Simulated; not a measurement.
**Zn15CdO16: levels at named points**

The task, for Zn15CdO16: read the levels at named points of the zone under several functionals.

Program: an electronic-structure code. Level of theory: DFT PBEsol, scalar-relativistic, plane waves, PAW. These are calculated values, not measurements.

That is the level of the relaxation; later steps name their own.

2 further runs of the same task are left out: 2 set aside as unsound or not needed.

## Step 1: The structure to begin with

The structure is trigonal, space group P3m1 (No. 156). The conventional cell has a = 6.502 Å, b = 6.502 Å, c = 10.500 Å, α = 90.00°, β = 90.00°, γ = 120.00°. Cd (site symmetry 3m) is surrounded by 4 O at 2.14 to 2.17 Å. Zn (site symmetry 3m) is surrounded by 4 O at 1.98 to 1.99 Å. Zn (site symmetry m) has 4 O at 1.95 to 1.99 Å as nearest neighbours. Zn (site symmetry m) has 4 O at 1.97 to 1.98 Å as nearest neighbours. Zn (site symmetry m) has 4 O at 1.96 to 1.98 Å as nearest neighbours. Around Zn (site symmetry 3m) lie 4 O at 1.97 to 1.99 Å. Zn (site symmetry 3m) is surrounded by 4 O at 1.98 Å. Only part of the 16 independent sites is listed.

Coordinates:

```cif
data_structure
_symmetry_space_group_name_H-M 'P3m1'
_symmetry_Int_Tables_number 156
_cell_length_a 6.5022
_cell_length_b 6.5022
_cell_length_c 10.5003
_cell_angle_alpha 90.000
_cell_angle_beta 90.000
_cell_angle_gamma 120.000
_cell_volume 384.46
loop_
_atom_site_label
_atom_site_type_symbol
_atom_site_symmetry_multiplicity
_atom_site_Wyckoff_symbol
_atom_site_fract_x
_atom_site_fract_y
_atom_site_fract_z
_atom_site_occupancy
Cd1 Cd 1 a 0.00000 0.00000 0.25416 1
Zn1 Zn 1 a 0.00000 0.00000 0.74910 1
Zn2 Zn 3 d 0.50033 0.00066 0.24951 1
Zn3 Zn 3 d 0.49856 0.99713 0.75013 1
Zn4 Zn 3 d 0.33598 0.16799 0.99507 1
Zn5 Zn 3 d 0.33910 0.16955 0.50471 1
Zn6 Zn 1 b 0.33333 0.66667 0.00140 1
Zn7 Zn 1 b 0.33333 0.66667 0.49812 1
O1 O 3 d 0.35556 0.17778 0.18188 1
O2 O 3 d 0.33538 0.16769 0.69267 1
O3 O 1 b 0.33333 0.66667 0.19091 1
O4 O 1 b 0.33333 0.66667 0.68667 1
O5 O 1 a 0.00000 0.00000 0.46050 1
O6 O 1 a 0.00000 0.00000 0.93900 1
O7 O 3 d 0.50050 0.00099 0.43913 1
O8 O 3 d 0.49825 0.99650 0.93764 1
```

This cell was relaxed beforehand with the same method: volume 12.01 Å³/atom, gap on the mesh 0.58 eV.

## Step 2: Band edges over the whole zone

The input, input.yaml:

```yaml
crystal:
  lattice:
    - [3.2510935656, -5.6310592358, 0.0]
    - [3.2510935656, 5.6310592358, 0.0]
    - [0.0, 0.0, 10.5002785059]
  atoms:
    - { symbol: Cd, position: [0.3333333333, 0.1666666667, 0.2541553861] }
    - { symbol: Zn, position: [0.3333333333, 0.1666666667, 0.7491041369] }
    - { symbol: Zn, position: [0.8336611643, 0.1673223286, 0.249513233] }
    - { symbol: Zn, position: [0.8318970849, 0.1637941698, 0.7501285656] }
    - { symbol: Zn, position: [0.3326776714, 0.6663388357, 0.249513233] }
    - { symbol: Zn, position: [0.3362058302, 0.6681029151, 0.7501285656] }
    - { symbol: Zn, position: [0.8336611643, 0.6663388357, 0.249513233] }
    - { symbol: Zn, position: [0.8318970849, 0.6681029151, 0.7501285656] }
    - { symbol: Zn, position: [0.6693124031, 0.3346562016, -0.0049315558] }
    - { symbol: Zn, position: [0.672434436, 0.336217218, 0.5047070802] }
    - { symbol: Zn, position: [0.1653437984, 0.3346562016, -0.0049315558] }
    - { symbol: Zn, position: [0.163782782, 0.336217218, 0.5047070802] }
    - { symbol: Zn, position: [0.6666666667, 0.8333333333, 0.0014041561] }
    - { symbol: Zn, position: [0.6666666667, 0.8333333333, 0.4981159942] }
    - { symbol: Zn, position: [0.1653437984, 0.8306875969, -0.0049315558] }
    - { symbol: Zn, position: [0.163782782, 0.827565564, 0.5047070802] }
    - { symbol: O, position: [0.6888908902, 0.3444454451, 0.1818843224] }
    - { symbol: O, position: [0.6687096447, 0.3343548223, 0.6926711166] }
    - { symbol: O, position: [0.1555545549, 0.3444454451, 0.1818843224] }
    - { symbol: O, position: [0.1656451777, 0.3343548223, 0.6926711166] }
    - { symbol: O, position: [0.6666666667, 0.8333333333, 0.1909120969] }
    - { symbol: O, position: [0.6666666667, 0.8333333333, 0.6866684526] }
    - { symbol: O, position: [0.1555545549, 0.8111091098, 0.1818843224] }
    - { symbol: O, position: [0.1656451777, 0.8312903553, 0.6926711166] }
    - { symbol: O, position: [0.3333333333, 0.1666666667, 0.4605006766] }
    - { symbol: O, position: [0.3333333333, 0.1666666667, 0.9389992128] }
    - { symbol: O, position: [0.8338307955, 0.167661591, 0.4391263956] }
    - { symbol: O, position: [0.8315808716, 0.1631617432, 0.9376408051] }
    - { symbol: O, position: [0.332338409, 0.6661692045, 0.4391263956] }
    - { symbol: O, position: [0.3368382568, 0.6684191284, 0.9376408051] }
    - { symbol: O, position: [0.8338307955, 0.6661692045, 0.4391263956] }
    - { symbol: O, position: [0.8315808716, 0.6684191284, 0.9376408051] }
basis:
  ecutwfc: 420
kpoints:
  mp_grid: { grid: [6, 6, 4] }
  band_path: { path: [VBM, CBM], npoints: 2 }
hamiltonian:
  xc: pbesol
scf:
  occupations: { method: gaussian, width: 0.02 }
output:
  forces: true
  stress: true
  eigenvalues: true
```

Started as:

```console
> dft run input.yaml --threads 8 --pin off --max-ram 22528MiB --backend cpu --events-out ev --progress --plain --runs-dir out
```

Standard output, shortened:

```text
Warning: RAYON_NUM_THREADS=8 ignored (pool sized by the plan → 8); use --threads N
[...]
Pseudopotentials: kind: paw
Pseudopotential: Cd, paw, valence charge 20, recommended cutoff 420 eV (normal), Cd.paw
Pseudopotential: Zn, paw, valence charge 12, recommended cutoff 420 eV (normal), Zn.paw
Pseudopotential: O, paw, valence charge 6, recommended cutoff 420 eV (normal), O.paw
Functional definition: PBEsol
[...]
Crystal: 32 atoms, lattice volume = 384.459 Å³
Basis set: ecut = 420 eV, 7487 PW (Γ), exchange–correlation on 90×90×144 points (8 copies of the dense FFT grid, shifted against one another)
Bands: 180, of which v1, the nominal top of the filled ones, is band 148 counted from 1 (147 counted from 0)
[...]
E sigma→0 (E₀):  -66376.061107 eV
Fermi energy:    7.701259 eV
[...]
--- Forces (eV/Å), atoms counted from 1 ---
  atom   1  Cd     0.00000000    -0.00000000     0.00145808
  atom   2  Zn    -0.00000000    -0.00000000    -0.00035763
  atom   3  Zn     0.00044695     0.00025805     0.00005768
  atom   4  Zn    -0.00026170    -0.00015109     0.00021811
  atom   5  Zn    -0.00044695     0.00025805     0.00005768
  atom   6  Zn     0.00026170    -0.00015109     0.00021811
  atom   7  Zn     0.00000000    -0.00051609     0.00005768
  atom   8  Zn     0.00000000     0.00030218     0.00021811
[...]
--- Stress (GPa, compression-positive) ---
       -0.003135       0.000000       0.000000
       -0.000000      -0.003135       0.000000
        0.000000       0.000000      -0.001045
  P = ⅓ Tr σ = -0.0024 GPa (-0.024 kbar)
--- Band table (eV; the first three rows and the last of 24) ---
[...]
```

It took 3 min on 8 threads of Arm Neoverse V1, shared host; peak memory 4.1 GiB.

[end of part 1 of 3]
